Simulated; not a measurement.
**SrOs3: a trial structure relaxed**

Where does SrOs3 go from the start given, Cu3Au (L1_2) type (Pm-3m, No. 221)?

Method: DFT PBE, scalar-relativistic, plane waves, PAW.

## (1) The starting structure

It takes space group Pm-3m (No. 221, cubic). Conventional cell: a = 4.139 Å, b = 4.139 Å, c = 4.139 Å, α = 90.00°, β = 90.00°, γ = 90.00°. Around Sr (site symmetry m-3m) lie 12 Os at 2.93 Å. Os (site symmetry 4/mmm) is surrounded by 4 Sr at 2.93 Å and 8 Os at 2.93 Å.

Coordinates:

```
Sr Os
1.0
     4.13851    0.00000    0.00000
     0.00000    4.13851    0.00000
     0.00000    0.00000    4.13851
Sr Os
1 3
Direct
  0.00000 0.00000 0.00000
  0.00000 0.50000 0.50000
  0.50000 0.00000 0.50000
  0.50000 0.50000 0.00000
```

This is candidate A: Cu3Au (L1_2) type (Pm-3m, No. 221).

## (2) Probe: one point at the start (candidate A)

Contents of input.yaml:

```yaml
crystal:
  lattice:
    - [4.1385083604, 0.0, 0.0]
    - [0.0, 4.1385083604, 0.0]
    - [0.0, 0.0, 4.1385083604]
  atoms:
    - { symbol: Sr, position: [0.0, 0.0, 0.0] }
    - { symbol: Os, position: [0.0, 0.5, 0.5] }
    - { symbol: Os, position: [0.5, 0.0, 0.5] }
    - { symbol: Os, position: [0.5, 0.5, 0.0] }
basis:
  ecutwfc: 420
kpoints:
  mp_grid: { grid: [4, 4, 4] }
hamiltonian:
  xc: pbe
scf:
  occupations: { method: gaussian, width: 0.1 }
  lower_state_search: "off"
output:
  forces: true
  stress: true
  eigenvalues: true
```

On the command line:

```bash
$ dft run input.yaml --threads 1 --pin off --max-ram 2560MiB --backend cpu --events-out ev --progress --plain --runs-dir out
```

Output, shortened:

```text
[...]
SCF converged after 6 iterations
Free energy (F): -37692.298484 eV
[...]
E sigma→0 (E₀):  -37692.281705 eV
Entropy (-TS):   -0.033558 eV (-8.390 meV/atom)
Fermi energy:    18.456097 eV
[...]
--- Forces (eV/Å), atoms counted from 1 ---
  atom   1  Sr    -0.00000000    -0.00000000    -0.00000000
  atom   2  Os     0.00000000    -0.00000000     0.00000000
  atom   3  Os     0.00000000    -0.00000000     0.00000000
  atom   4  Os    -0.00000000     0.00000000    -0.00000000
[...]
--- Stress (GPa, compression-positive) ---
       -2.055198       0.000000       0.000000
       -0.000000      -2.055198       0.000000
        0.000000       0.000000      -2.055198
  P = ⅓ Tr σ = -2.0552 GPa (-20.552 kbar)
--- Band table (eV; the first three rows and the last of 10) ---
[...]
```

Wall time 2.1 s (1 thread of Arm Neoverse V1, shared host); peak memory 0.3 GiB.

The probe gives pressure -2.1 GPa, largest force 0.00 eV/Å, gap on this mesh none (metal). By this gap the next run takes a mesh of 12×12×12.

## (3) The relaxation (candidate A)

input.yaml: that of step 2 with these lines changed.

```diff
@@ -13,3 +13,3 @@
 kpoints:
-  mp_grid: { grid: [4, 4, 4] }
+  mp_grid: { grid: [12, 12, 12] }
 hamiltonian:
@@ -18,3 +18,2 @@
   occupations: { method: gaussian, width: 0.1 }
-  lower_state_search: "off"
 output:
@@ -23 +22,10 @@
   eigenvalues: true
+  write_density: true
+  write_potential: true
+  elf: true
+  volumetric_format: npy
+relax:
+  adjacent_minimum: "off"
+  f_tol: 0.01
+  max_steps: 80
+  cell: { stress_tol: 0.05 }
```

On the command line:

```bash
$ dft run input.yaml --threads 1 --pin off --max-ram 2560MiB --backend cpu --events-out ev --progress --plain --runs-dir out
```

Output:

```text
Warning: RAYON_NUM_THREADS=1 ignored (pool sized by the plan → 1); use --threads N
Engine: dft, aarch64-unknown-linux-gnu
Pseudopotentials: kind: paw
Pseudopotential: Sr, paw, valence charge 10, recommended cutoff 420 eV (normal), Sr.paw
Pseudopotential: Os, paw, valence charge 16, recommended cutoff 420 eV (normal), Os.paw
Functional definition: PBE
  parameter kappa = 0.804
  parameter beta = 0.06672455060314922
  exchange = pbe_x(kappa = kappa, mu = beta*pi^2/3)
  correlation = pbe_c(beta = beta)
Crystal: 4 atoms, lattice volume = 70.881 Å³
Basis set: ecut = 420 eV, 1357 PW (Γ), exchange–correlation on 60×60×60 points (8 copies of the dense FFT grid, shifted against one another)
Bands: 35, of which v1, the nominal top of the filled ones, is band 29 counted from 1 (28 counted from 0)
Symmetry: 48 space group operations
Space group: Pm-3m (ITA 221), of the structure as read, at distance tolerance 4.1e-5 Å
k-points: 84 of 1728
Non-local potential: Sr, projectors of the file, l = 0: 3, l = 1: 2, l = 2: 2
Non-local potential: Os, projectors of the file, l = 0: 3, l = 1: 2, l = 2: 2, l = 3: 1
PAW form: soft (Blöchl's): semilocal exchange-correlation on the pseudo side does not see the compensation charge
PAW one-centre angular grid: Sr, 110 points (default); XC on 64 Gauss nodes
PAW one-centre angular grid: Os, 590 points (default); XC on 64 Gauss nodes
Initial density: superposition of atomic densities (neutral atoms: chi_scale 0, normalization atom), corrected by the library's trained network
Initial wavefunctions: pseudopotential atomic-orbital guess
Functional: x = pbe(κ = 0.804, μ = 0.2195149727645171), c = pbe(β = 0.06672455060314922)
SCF iter   1: F=—  HF=-37692.340846 eV  |F-HF|=—  |Δ(HF+E_count)|=         —  Δρ=3.73e-3  dr2=7.99e-3  ethr=1.77e-3  ⟨swp⟩=6.4  Hψ=12644  notcnv=0
preconditioner: auto → Kerker (q_TF=auto, 2.639 Å⁻¹)  [metal: Δε(μ)=0.011 eV  Ē_g=6.734 eV  σ=0.100 eV  W_gap=0.06  n_scr=26 (ndim 8)  ℏωp=24.9 eV  f_vac=0.000  D(μ)=7.36/eV (n_scr^D=92)]
SCF iter   2: F=—  HF=-37692.342370 eV  |F-HF|=—  |Δ(HF+E_count)|=   1.52e-3  Δρ=2.16e-3  dr2=3.68e-3  ethr=1.38e-5  ⟨swp⟩=2.4  Hψ=4964  notcnv=0  defer=1
SCF iter   3: F=—  HF=-37692.341710 eV  |F-HF|=—  |Δ(HF+E_count)|=   6.60e-4  Δρ=4.24e-4  dr2=1.08e-4  ethr=6.34e-6  ⟨swp⟩=2.0  Hψ=4270  notcnv=0  defer=1
SCF iter   4: F=—  HF=-37692.341691 eV  |F-HF|=—  |Δ(HF+E_count)|=   1.92e-5  Δρ=1.44e-4  dr2=1.36e-5  ethr=1.87e-7  ⟨swp⟩=2.2  Hψ=4396  notcnv=0  defer=1
SCF iter   5: F=—  HF=-37692.341667 eV  |F-HF|=—  |Δ(HF+E_count)|=   2.41e-5  Δρ=3.21e-5  dr2=1.09e-6  ethr=2.35e-8  ⟨swp⟩=2.5  Hψ=4155  notcnv=0  defer=1
SCF iter   6: F=-37692.341667 eV  HF=-37692.341667 eV  |F-HF|=5.59e-8  |Δ(HF+E_count)|=   2.01e-7  Δρ=7.67e-6  dr2=7.76e-8  ethr=1.72e-10  ⟨swp⟩=9.8  Hψ=22184  notcnv=0
SCF 1 converged in 6 iterations: F = -37692.341667 eV  dr2 = 7.76e-8
relax step   1: F+E_penalty+E_count = -37692.34166679 eV  Δ(F+E_penalty+E_count) = +0.000e0 eV  max|allowed force component| = 3.096e-29 eV/Å  Δτ_max = 0.0000 Å  P = -1.590 GPa  Ω = 70.881 Å³  (6 SCF iters, dr2 threshold 1.00e-7 eV, accepted)
Crystal: 4 atoms, lattice volume = 68.401 Å³
Initial density: handed on by an earlier stage of this run
Initial wavefunctions: those handed on with the density
iter 1 solved again at ethr=2.21e-5 eV; its pass at ethr=3.10e-3 eV (dr2=1.28e-2 eV) is discarded
SCF iter   1: F=—  HF=-37692.322231 eV  |F-HF|=—  |Δ(HF+E_count)|=         —  Δρ=3.02e-3  dr2=1.21e-2  ethr=2.21e-5  ⟨swp⟩=1.0  Hψ=13564  notcnv=0
preconditioner: auto → Kerker (q_TF=auto, 2.654 Å⁻¹)  [metal: Δε(μ)=0.013 eV  Ē_g=6.909 eV  σ=0.100 eV  W_gap=0.07  n_scr=18 (ndim 8)  ℏωp=25.4 eV  f_vac=0.000  D(μ)=7.05/eV (n_scr^D=80)]
SCF iter   2: F=—  HF=-37692.320069 eV  |F-HF|=—  |Δ(HF+E_count)|=   2.16e-3  Δρ=1.58e-3  dr2=4.02e-3  ethr=2.08e-5  ⟨swp⟩=1.1  Hψ=2945  notcnv=0
SCF iter   3: F=—  HF=-37692.319072 eV  |F-HF|=—  |Δ(HF+E_count)|=   9.97e-4  Δρ=3.61e-4  dr2=1.53e-4  ethr=6.93e-6  ⟨swp⟩=2.0  Hψ=3944  notcnv=0
SCF iter   4: F=—  HF=-37692.319016 eV  |F-HF|=—  |Δ(HF+E_count)|=   5.59e-5  Δρ=9.66e-5  dr2=8.73e-6  ethr=2.63e-7  ⟨swp⟩=2.0  Hψ=4002  notcnv=0
iter 5 did not close the SCF: its close was put off for the readings that it lacked (scf_convergence_deferred on its scf_iter line)
SCF iter   5: F=-37692.319014 eV  HF=-37692.319015 eV  |F-HF|=3.34e-8  |Δ(HF+E_count)|=   1.54e-6  Δρ=2.63e-5  dr2=2.86e-7  ethr=1.51e-8  ⟨swp⟩=2.0  Hψ=4103  notcnv=0
SCF iter   6: F=-37692.319015 eV  HF=-37692.319015 eV  |F-HF|=9.27e-9  |Δ(HF+E_count)|=   3.88e-8  Δρ=5.15e-6  dr2=1.97e-8  ethr=4.93e-10  ⟨swp⟩=7.8  Hψ=20923  notcnv=0
SCF 2 converged in 6 iterations: F = -37692.319015 eV  dr2 = 1.97e-8
relax step   2: F+E_penalty+E_count = -37692.31901454 eV  Δ(F+E_penalty+E_count) = +2.265e-2 eV  max|allowed force component| = 8.217e-30 eV/Å  Δτ_max = 0.0000 Å  P = +4.811 GPa  Ω = 68.401 Å³  energy of the carried Pulay correction = +6.274e-4 eV  (6 SCF iters, dr2 threshold 4.00e-7 eV, rejected (line search))
Crystal: 4 atoms, lattice volume = 70.249 Å³
iter 1 solved again at ethr=1.21e-5 eV; its pass at ethr=3.10e-3 eV (dr2=7.00e-3 eV) is discarded
SCF iter   1: F=—  HF=-37692.347023 eV  |F-HF|=—  |Δ(HF+E_count)|=         —  Δρ=2.27e-3  dr2=7.02e-3  ethr=1.21e-5  ⟨swp⟩=1.0  Hψ=13535  notcnv=0
preconditioner: auto → Kerker (q_TF=auto, 2.643 Å⁻¹)  [metal: Δε(μ)=0.005 eV  Ē_g=6.747 eV  σ=0.100 eV  W_gap=0.03  n_scr=26 (ndim 8)  ℏωp=25.1 eV  f_vac=0.000  D(μ)=7.28/eV (n_scr^D=92)]
SCF iter   2: F=—  HF=-37692.345772 eV  |F-HF|=—  |Δ(HF+E_count)|=   1.25e-3  Δρ=1.18e-3  dr2=2.33e-3  ethr=1.21e-5  ⟨swp⟩=1.1  Hψ=2947  notcnv=0
SCF iter   3: F=—  HF=-37692.345196 eV  |F-HF|=—  |Δ(HF+E_count)|=   5.76e-4  Δρ=2.73e-4  dr2=9.73e-5  ethr=4.02e-6  ⟨swp⟩=2.0  Hψ=3942  notcnv=0
SCF iter   4: F=—  HF=-37692.345144 eV  |F-HF|=—  |Δ(HF+E_count)|=   5.18e-5  Δρ=7.66e-5  dr2=5.20e-6  ethr=1.68e-7  ⟨swp⟩=2.0  Hψ=3986  notcnv=0
SCF iter   5: F=—  HF=-37692.345142 eV  |F-HF|=—  |Δ(HF+E_count)|=   1.93e-6  Δρ=2.09e-5  dr2=1.98e-7  ethr=8.96e-9  ⟨swp⟩=2.0  Hψ=4080  notcnv=0
SCF iter   6: F=—  HF=-37692.345142 eV  |F-HF|=—  |Δ(HF+E_count)|=   1.95e-8  Δρ=3.98e-6  dr2=1.14e-8  ethr=3.42e-10  ⟨swp⟩=2.4  Hψ=4340  notcnv=0
SCF iter   7: F=—  HF=-37692.345142 eV  |F-HF|=—  |Δ(HF+E_count)|=  1.38e-10  Δρ=5.87e-7  dr2=1.61e-10  ethr=1.97e-11  ⟨swp⟩=2.0  Hψ=4024  notcnv=0
SCF iter   8: F=-37692.345142 eV  HF=-37692.345142 eV  |F-HF|=1.46e-11  |Δ(HF+E_count)|=  2.91e-11  Δρ=1.34e-7  dr2=8.98e-12  ethr=1.00e-12  ⟨swp⟩=6.5  Hψ=14336  notcnv=0
SCF 3 converged in 8 iterations: F = -37692.345142 eV  dr2 = 8.98e-12
relax step   3: F+E_penalty+E_count = -37692.34514236 eV  Δ(F+E_penalty+E_count) = -3.476e-3 eV  max|allowed force component| = 4.102e-29 eV/Å  Δτ_max = 0.0000 Å  P = -0.077 GPa  Ω = 70.249 Å³  energy of the carried Pulay correction = +1.579e-4 eV  (8 SCF iters, accepted)
Crystal: 4 atoms, lattice volume = 70.217 Å³
iter 1 solved again at ethr=3.03e-9 eV; its pass at ethr=3.10e-3 eV (dr2=1.76e-6 eV) is discarded
SCF iter   1: F=—  HF=-37692.345179 eV  |F-HF|=—  |Δ(HF+E_count)|=         —  Δρ=3.93e-5  dr2=2.10e-6  ethr=3.03e-9  ⟨swp⟩=2.0  Hψ=13284  notcnv=0
preconditioner: auto → Kerker (q_TF=auto, 2.643 Å⁻¹)  [metal: Δε(μ)=0.018 eV  Ē_g=6.762 eV  σ=0.100 eV  W_gap=0.10  n_scr=26 (ndim 8)  ℏωp=25.1 eV  f_vac=0.000  D(μ)=7.27/eV (n_scr^D=92)]
SCF iter   2: F=—  HF=-37692.345158 eV  |F-HF|=—  |Δ(HF+E_count)|=   2.11e-5  Δρ=1.97e-5  dr2=6.48e-7  ethr=3.03e-9  ⟨swp⟩=1.5  Hψ=3076  notcnv=0
SCF iter   3: F=—  HF=-37692.345158 eV  |F-HF|=—  |Δ(HF+E_count)|=   1.69e-7  Δρ=4.58e-6  dr2=3.75e-8  ethr=1.12e-9  ⟨swp⟩=2.0  Hψ=3907  notcnv=0
iter 4 did not close the SCF: its close was put off for the readings that it lacked (scf_convergence_deferred on its scf_iter line)
SCF iter   4: F=-37692.345158 eV  HF=-37692.345158 eV  |F-HF|=1.89e-10  |Δ(HF+E_count)|=   1.20e-8  Δρ=1.27e-6  dr2=8.16e-10  ethr=6.47e-11  ⟨swp⟩=2.0  Hψ=4004  notcnv=0
iter 5 did not close the SCF: its close was put off for the readings that it lacked (scf_convergence_deferred on its scf_iter line)
SCF iter   5: F=-37692.345158 eV  HF=-37692.345158 eV  |F-HF|=0.00e0  |Δ(HF+E_count)|=  5.82e-11  Δρ=1.78e-7  dr2=1.26e-11  ethr=1.41e-12  ⟨swp⟩=2.0  Hψ=4220  notcnv=0
SCF iter   6: F=-37692.345158 eV  HF=-37692.345158 eV  |F-HF|=0.00e0  |Δ(HF+E_count)|=    0.00e0  Δρ=4.15e-8  dr2=7.48e-13  ethr=1.00e-12  ⟨swp⟩=5.0  Hψ=13334  notcnv=0
SCF 4 converged in 6 iterations: F = -37692.345158 eV  dr2 = 7.48e-13
relax step   4: F+E_penalty+E_count = -37692.34515785 eV  Δ(F+E_penalty+E_count) = -1.549e-5 eV  max|allowed force component| = 6.327e-30 eV/Å  Δτ_max = 0.0000 Å  P = +0.001 GPa  Ω = 70.217 Å³  energy of the carried Pulay correction = +1.659e-4 eV  (6 SCF iters, accepted)
Initial wavefunctions: pseudopotential atomic-orbital guess (no wavefunctions were taken with the density)
iter 1 solved again at ethr=3.99e-7 eV; its pass at ethr=3.10e-3 eV (dr2=2.31e-4 eV) is discarded
SCF iter   1: F=—  HF=-37692.345004 eV  |F-HF|=—  |Δ(HF+E_count)|=         —  Δρ=2.07e-5  dr2=4.55e-8  ethr=3.99e-7  ⟨swp⟩=3.6  Hψ=20307  notcnv=0
eigensolver tolerance schedule: the retry pair's looser diagonalisation over-reported the residual by 5081.58 of it (diagonalisation noise at 1.89 of the residual, at the tolerance the schedule requests for it); recorded, not acted on — ethr = c·dr2/N_el stays at c = 1.0e-1
SCF iter   2: F=—  HF=-37692.344983 eV  |F-HF|=—  |Δ(HF+E_count)|=   2.12e-5  Δρ=1.07e-5  dr2=1.19e-8  ethr=7.84e-11  ⟨swp⟩=3.7  Hψ=7513  notcnv=0
SCF iter   3: F=—  HF=-37692.344983 eV  |F-HF|=—  |Δ(HF+E_count)|=   1.16e-9  Δρ=1.36e-6  dr2=3.04e-10  ethr=2.06e-11  ⟨swp⟩=2.2  Hψ=5170  notcnv=0
iter 4 did not close the SCF: its close was put off for the readings that it lacked (scf_convergence_deferred on its scf_iter line)
SCF iter   4: F=-37692.344983 eV  HF=-37692.344983 eV  |F-HF|=7.28e-12  |Δ(HF+E_count)|=  2.18e-11  Δρ=2.51e-7  dr2=1.56e-11  ethr=1.00e-12  ⟨swp⟩=1.8  Hψ=4587  notcnv=0
iter 5 did not close the SCF: its close was put off for the readings that it lacked (scf_convergence_deferred on its scf_iter line)
SCF iter   5: F=-37692.344983 eV  HF=-37692.344983 eV  |F-HF|=1.46e-11  |Δ(HF+E_count)|=    0.00e0  Δρ=3.31e-8  dr2=3.19e-13  ethr=1.00e-12  ⟨swp⟩=1.0  Hψ=2940  notcnv=0
iter 6 did not close the SCF: its close was put off for the readings that it lacked (scf_convergence_deferred on its scf_iter line)
SCF iter   6: F=-37692.344983 eV  HF=-37692.344983 eV  |F-HF|=2.18e-11  |Δ(HF+E_count)|=  1.46e-11  Δρ=7.30e-9  dr2=3.43e-14  ethr=1.00e-12  ⟨swp⟩=1.0  Hψ=2940  notcnv=0
iter 7 did not close the SCF: its close was put off for the readings that it lacked (scf_convergence_deferred on its scf_iter line)
SCF iter   7: F=-37692.344983 eV  HF=-37692.344983 eV  |F-HF|=0.00e0  |Δ(HF+E_count)|=  7.28e-12  Δρ=1.77e-9  dr2=2.27e-15  ethr=1.00e-12  ⟨swp⟩=1.0  Hψ=2940  notcnv=0
SCF iter   8: F=-37692.344983 eV  HF=-37692.344983 eV  |F-HF|=1.46e-11  |Δ(HF+E_count)|=  1.46e-11  Δρ=3.67e-10  dr2=1.01e-16  ethr=1.00e-12  ⟨swp⟩=2.9  Hψ=8102  notcnv=0
SCF 5 converged in 8 iterations: F = -37692.344983 eV  dr2 = 1.01e-16
relax step   5: F+E_penalty+E_count = -37692.34498252 eV  Δ(F+E_penalty+E_count) = +1.753e-4 eV  max|allowed force component| = 1.729e-29 eV/Å  Δτ_max = 0.0000 Å  P = +0.004 GPa  Ω = 70.217 Å³  stress off target by 4.14e-3 GPa  SCF on the basis re-selected at this cell (its energy is not comparable with the rows above)  (8 SCF iters)
basis re-selected at this cell: Δ(F+E_penalty+E_count) = +1.753e-4 eV, ΔP = +0.003 GPa vs the last step (what re-selecting the basis moved, of the pressure what is left beyond the Pulay correction that the steps carried, after the strain that the cell walked since its last selection, with what the two solves' SCF thresholds leave and, on support functions, any second-order correction that the steps lacked; it is no measure of the basis error at this ecutwfc). This SCF's stress stands 4.14e-3 GPa from its target on what of the cell is left free (relax.cell.stress_tol is 5.00e-2 GPa) and its largest allowed force component is 1.73e-29 eV/Å (relax.f_tol is 1.00e-2 eV/Å): within both
SCF converged after 8 iterations
Free energy (F): -37692.344983 eV
Harris-Foulkes:  -37692.344983 eV  (|F-HF|=1.46e-11)
Internal energy: -37692.308642 eV  (E = F + TS)
E sigma→0 (E₀):  -37692.326812 eV
Entropy (-TS):   -0.036341 eV (-9.085 meV/atom)
Fermi energy:    18.583704 eV
--- Per-component energies (eV) ---
  E_band       = -457.796402
  E_kinetic    = 1939.324034
  E_local      = -3670.171079  (includes V_loc(G=0)·N_el)
  E_nonlocal   = 197.623753
  E_hartree    = 1378.214033
  E_xc         = -972.287439
  E_vxc        = -1012.538850  (∫ρ·V_xc dr)
  E_paw        = -29729.559490  (= ΣΔE_a)
  E_vpaw       = -668.462130  (= ΣTr[D̂ρ^β])
  E_aug_tail   = -0.000197  (compensation charges beyond the density's cutoff)
  E_ewald      = -6835.452258
  E_smearing   = -0.036341  (= −TS)
  E_closure    = 0.000000  (closes the sum)
  Σ components = -37692.344983   (vs F -37692.344983, Δ=0.00e0)
--- Forces (eV/Å), atoms counted from 1 ---
  atom   1  Sr    -0.00000000    -0.00000000     0.00000000
  atom   2  Os     0.00000000     0.00000000     0.00000000
  atom   3  Os     0.00000000    -0.00000000     0.00000000
  atom   4  Os     0.00000000    -0.00000000     0.00000000
  max |Σ_I F_I| component: 4.86e-29 eV/Å
--- Stress (GPa, compression-positive) ---
        0.004141       0.000000       0.000000
        0.000000       0.004141       0.000000
        0.000000       0.000000       0.004141
  P = ⅓ Tr σ = 0.0041 GPa (0.041 kbar)
--- Band table (eV; the first three rows and the last of 84) ---
  k-point 0: bands = ["-66.9084", "-66.8732", "-66.8732", "-26.5182", "-26.5182", "-26.5182", "-26.2378", "-26.2378", "-26.2378", "-26.1677", "-26.1677", "-26.1677", "-14.0170", "3.6424", "3.6424", "3.6424", "11.0368", "13.9635", "13.9635", "14.1420", "14.4515", "14.4515", "14.4515", "17.7479", "17.7479", "17.7479", "19.5156", "19.5156", "20.6958", "21.2044", "21.2044", "21.2044", "22.3890", "22.3890", "22.3890"]
  k-point 1: bands = ["-66.9078", "-66.8737", "-66.8732", "-26.5152", "-26.5152", "-26.5132", "-26.2388", "-26.2388", "-26.2381", "-26.1736", "-26.1698", "-26.1698", "-14.0148", "3.6055", "3.6367", "3.6367", "11.1385", "14.0293", "14.0401", "14.2090", "14.4830", "14.5170", "14.5170", "17.6895", "17.7899", "17.7899", "19.4352", "19.5199", "20.5994", "20.7066", "20.7066", "21.2047", "21.8437", "22.7956", "22.7956"]
  k-point 2: bands = ["-66.9063", "-66.8752", "-66.8732", "-26.5069", "-26.5069", "-26.4986", "-26.2417", "-26.2417", "-26.2389", "-26.1908", "-26.1754", "-26.1754", "-14.0086", "3.5075", "3.6212", "3.6212", "11.4321", "14.1952", "14.2647", "14.4162", "14.5747", "14.7110", "14.7110", "17.5255", "17.9075", "17.9075", "19.2031", "19.5230", "19.8733", "19.8733", "20.3201", "20.7456", "21.2055", "23.2855", "23.2855"]
  k-point 83: bands = ["-66.8848", "-66.8848", "-66.8848", "-26.6808", "-26.4125", "-26.4125", "-26.4125", "-26.2575", "-26.2575", "-26.1219", "-26.1219", "-26.1219", "-13.9827", "3.4639", "3.4639", "3.4639", "13.4058", "13.4058", "13.4058", "15.1040", "16.6439", "16.6439", "16.6439", "17.5727", "17.5727", "17.5727", "18.4089", "18.4089", "18.5988", "20.7257", "20.7257", "20.7257", "21.4045", "21.4045", "21.4045"]
--- Relaxed structure (4 steps of the walk, 3 accepted, 1 SCFs on fresh bases) ---
  F+E_penalty+E_count = -37692.34498252 eV   max|allowed force component| = 1.729e-29 eV/Å   (the final SCF, on the basis selected at the relaxed cell)
  cell:  # Å, volume = 70.2167 Å³
    - [4.125534042985685, -3.209883240645393e-34, 3.2098832406453924e-35]
    - [-1.925929944387236e-34, 4.125534042985685, 0.0]
    - [3.2098832406453924e-35, 0.0, 4.125534042985685]
  atoms:
    - { symbol: Sr, position: [-2.30362553518278e-47, 4.188410063968689e-48, -6.172393778480175e-48] }
    - { symbol: Os, position: [8.630290429769947e-47, 0.5, 0.5] }
    - { symbol: Os, position: [0.5, 8.600956837076686e-48, 0.5] }
    - { symbol: Os, position: [0.5, 0.5, 8.820123543304246e-49] }
```

It took 71 s on 1 thread of Arm Neoverse V1, shared host; peak memory 0.44 GiB.

Relaxation path:

```csv
step,energy from step 1 (eV/cell),largest force component (eV/Å),pressure (GPa),volume (Å³)
1,0.0000,0.0000,-1.59,70.88
2,0.0227,0.0000,4.81,68.40
3,-0.0035,0.0000,-0.08,70.25
4,-0.0035,0.0000,0.00,70.22
5,-0.0033,0.0000,0.00,70.22
```

Step 1 is the start. Step 5 repeats the geometry before it on a plane-wave basis chosen anew for that cell, so its energy need not be comparable with the rows above. Step 2 was tried and not accepted.

|  | before | after | change |
| --- | --- | --- | --- |
| a (Å) | 4.139 | 4.126 | -0.3 % |
| b (Å) | 4.139 | 4.126 | -0.3 % |
| c (Å) | 4.139 | 4.126 | -0.3 % |
| volume (Å³/atom) | 17.72 | 17.55 | -0.9 % |
| shortest distance (Å) | 2.926 | 2.917 | -0.3 % |
| space group (0.01 Å) | Pm-3m | Pm-3m | same |

Forces and stress were held to the start's 48 operations: a distortion of lower symmetry was not tested.

Density in a lattice plane of the grid's cell (edges 4.13 and 4.13 Å, at 0.000 of the third edge), which holds Sr and Os.

Ten even steps from '0' (0.12 e/Å³) to '9' (7.87 e/Å³):
```
223321000000000000012332
333210000000000000001233
222100000000000000000122
111000000000000000000011
000000000000000000000000
000000000111211100000000
000000001234543210000000
000000012467876421000000
000000013689998631000000
000000013699999631000000
000000013689998631000000
000000012467876421000000
000000001234543210000000
000000000111211100000000
000000000000000000000000
111000000000000000000011
222100000000000000000122
333210000000000000001233
223321000000000000012332
123321000000000000012332
```
Columns run along the first of these edges and rows up along the second, over one cell in 24 and 20 even steps from the bottom left corner. Atoms in the plane (fractional): Sr at (1.00, 1.00), Os at (0.50, 0.50).

ELF in the same plane.

Values, 12 rows by 12 columns:
```
0.44 0.72 0.81 0.38 0.09 0.18 0.23 0.18 0.09 0.38 0.81 0.72
0.82 0.81 0.57 0.16 0.17 0.27 0.29 0.27 0.17 0.16 0.57 0.81
0.51 0.38 0.16 0.17 0.31 0.32 0.31 0.32 0.31 0.17 0.16 0.38
0.07 0.09 0.17 0.31 0.44 0.59 0.61 0.59 0.44 0.31 0.17 0.09
0.13 0.18 0.27 0.32 0.59 0.69 0.59 0.69 0.59 0.32 0.27 0.18
0.18 0.23 0.29 0.31 0.61 0.59 0.33 0.59 0.61 0.31 0.29 0.23
0.13 0.18 0.27 0.32 0.59 0.69 0.59 0.69 0.59 0.32 0.27 0.18
0.07 0.09 0.17 0.31 0.44 0.59 0.61 0.59 0.44 0.31 0.17 0.09
0.51 0.38 0.16 0.17 0.31 0.32 0.31 0.32 0.31 0.17 0.16 0.38
0.82 0.81 0.57 0.16 0.17 0.27 0.29 0.27 0.17 0.16 0.57 0.81
0.44 0.72 0.81 0.38 0.09 0.18 0.23 0.18 0.09 0.38 0.81 0.72
0.00 0.44 0.82 0.51 0.07 0.13 0.18 0.13 0.07 0.51 0.82 0.44
```
Columns run along the first of these edges and rows up along the second, over one cell in 12 and 12 even steps from the bottom left corner. Atoms in the plane (fractional): Sr at (1.00, 1.00), Os at (0.50, 0.50).

Both are smooth fields of the valence electrons: close to the nuclei they are not physical.

(Continued in part 2 of 2.)
